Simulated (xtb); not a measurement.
**BSiH3F2 (SMILES B[SiH](F)F) at GFN2-xTB**

We compute an optimisation with harmonic vibrations of BSiH3F2. 

The calculation is run with xtb 6.7.1.

6 further runs of the same task are left out: 6 set aside as unsound or not needed.

### Step 1. The structure to begin with

BSiH3F2 has 7 atoms, charge 0, and is taken as a singlet. SMILES: `B[SiH](F)F`. Geometry: a rough force-field guess. The run starts from this shape.

Bond lengths: B1–Si2 1.874 Å, Si2–F3 1.669 Å, Si2–F4 1.647 Å, B1–H5 1.234 Å, B1–H6 1.215 Å, Si2–H7 1.496 Å. Angles: B1–Si2–F3 108.6°, B1–Si2–F4 111.8°, F3–Si2–F4 109.5°, B1–Si2–H7 109.4°, F3–Si2–H7 109.7°, F4–Si2–H7 107.7°, Si2–B1–H5 121.5°, Si2–B1–H6 123.7°, H5–B1–H6 114.8°.

### Step 2. An optimisation with harmonic vibrations at GFN2-xTB

Contents of input.inp:

```
$chrg 0
$spin 0
$end
```

Contents of input.xyz:

```xyz
7

B     -0.66200     0.88160    -0.07000
Si     0.48510    -0.59700     0.02500
F      0.70110    -1.00170     1.62940
F     -0.11730    -1.89360    -0.79250
H     -1.00730     1.36130    -1.15310
H     -1.14180     1.42540     0.90460
H      1.80330    -0.24410    -0.58910
```

The run is started by

```
xtb input.xyz --json --ohess --input input.inp > input.out
```

What it wrote:

```text
* xtb version 6.7.1
[...]
          :  # basis functions                  25          :
[...]
          :  # electrons                        24          :
[...]
          :  Hamiltonian                  GFN2-xTB          :
[...]
          :  net charge                          0          :
          :  unpaired electrons                  0          :
[...]
   *** convergence criteria satisfied after 13 iterations ***
[...]
   *** GEOMETRY OPTIMIZATION CONVERGED AFTER 11 ITERATIONS ***
[...]
   *** convergence criteria satisfied after 3 iterations ***
[...]
         ::                     SUMMARY                     ::
         :::::::::::::::::::::::::::::::::::::::::::::::::::::
         :: total energy             -14.061492773195 Eh    ::
         :: gradient norm              0.000610851807 Eh/a0 ::
         :: HOMO-LUMO gap              2.578744903306 eV    ::
         ::.................................................::
         :: SCC energy               -14.126551357738 Eh    ::
         :: -> isotropic ES            0.051465309808 Eh    ::
         :: -> anisotropic ES          0.000636866928 Eh    ::
         :: -> anisotropic XC         -0.003204331770 Eh    ::
         :: -> dispersion             -0.002900947641 Eh    ::
         :: repulsion energy           0.065058584544 Eh    ::
         :: add. restraining           0.000000000000 Eh    ::
         :: total charge              -0.000000000000 e     ::
         :::::::::::::::::::::::::::::::::::::::::::::::::::::
[...]
        12        2.0000           -0.4118901             -11.2081 (HOMO)
        13                         -0.3171231              -8.6294 (LUMO)
[...]
     #   Z          covCN         q      C6AA      α(0)
     1   5 B        2.820     0.183    18.513     7.188
     2  14 Si       3.270     0.577   123.004    22.753
     3   9 F        0.705    -0.278    12.089     4.106
     4   9 F        0.705    -0.279    12.093     4.106
     5   1 H        0.939    -0.071     4.642     3.369
     6   1 H        0.939    -0.065     4.471     3.306
     7   1 H        0.920    -0.066     4.516     3.324
[...]
molecular dipole:
                 x           y           z       tot (Debye)
 q only:        0.010       1.000      -0.326
   full:       -0.153       1.198      -0.346       3.192
molecular quadrupole (traceless):
[...]
          | TOTAL ENERGY              -14.061492773196 Eh   |
          | TOTAL ENTHALPY            -14.021203569549 Eh   |
          | TOTAL FREE ENERGY         -14.057667497259 Eh   |
          | GRADIENT NORM               0.000610862337 Eh/α |
[...]
```

Standard error:

```text
normal termination of xtb
```

It also wrote xtbopt.xyz:

```text
7
 energy: -14.061492773195 gnorm: 0.000610851807 xtb: 6.7.1
B           -0.75008508263364        0.95373418780119       -0.08806958441066
Si           0.52218190745750       -0.51847921440013        0.00410094007592
F            0.71662483808635       -1.09955944336216        1.49487814420984
F           -0.03877601676885       -1.84311302447579       -0.72629128626875
H           -1.14727273377128        1.34546914909619       -1.11526396722764
H           -1.13262000389309        1.50317718323091        0.86964027750438
H            1.89104657542794       -0.40932923756874       -0.48469461830504
```

Run time: 0.14 s. Hardware: 1 thread of Intel Xeon Platinum 8559C (Emerald Rapids), shared host.

### Step 3. Results

At GFN2-xTB:

| quantity | value |
| --- | --- |
| total energy at the end | -14.06149 Eh |
| dipole moment | 3.19 D |
| HOMO energy | -11.21 eV |
| LUMO energy | -8.63 eV |
| HOMO–LUMO gap | 2.58 eV |
| dispersion energy | -7.62 kJ/mol |
| mean polarisability (D4 model) | 48.2 bohr³ |
| lowest harmonic wavenumber | 55 cm⁻¹ |
| highest harmonic wavenumber | 2698 cm⁻¹ |
| zero-point energy | 87.3 kJ/mol |

What this shows: At the final geometry: Bond lengths: B1–Si2 1.948 Å, Si2–F3 1.612 Å, Si2–F4 1.613 Å, B1–H5 1.169 Å, B1–H6 1.169 Å, Si2–H7 1.458 Å. Angles: B1–Si2–F3 113.3°, B1–Si2–F4 111.8°, F3–Si2–F4 99.5°, B1–Si2–H7 122.7°, F3–Si2–H7 102.9°, F4–Si2–H7 103.7°, Si2–B1–H5 121.1°, Si2–B1–H6 122.0°, H5–B1–H6 116.8°. All 15 modes are real, so the shape is a minimum at this level.
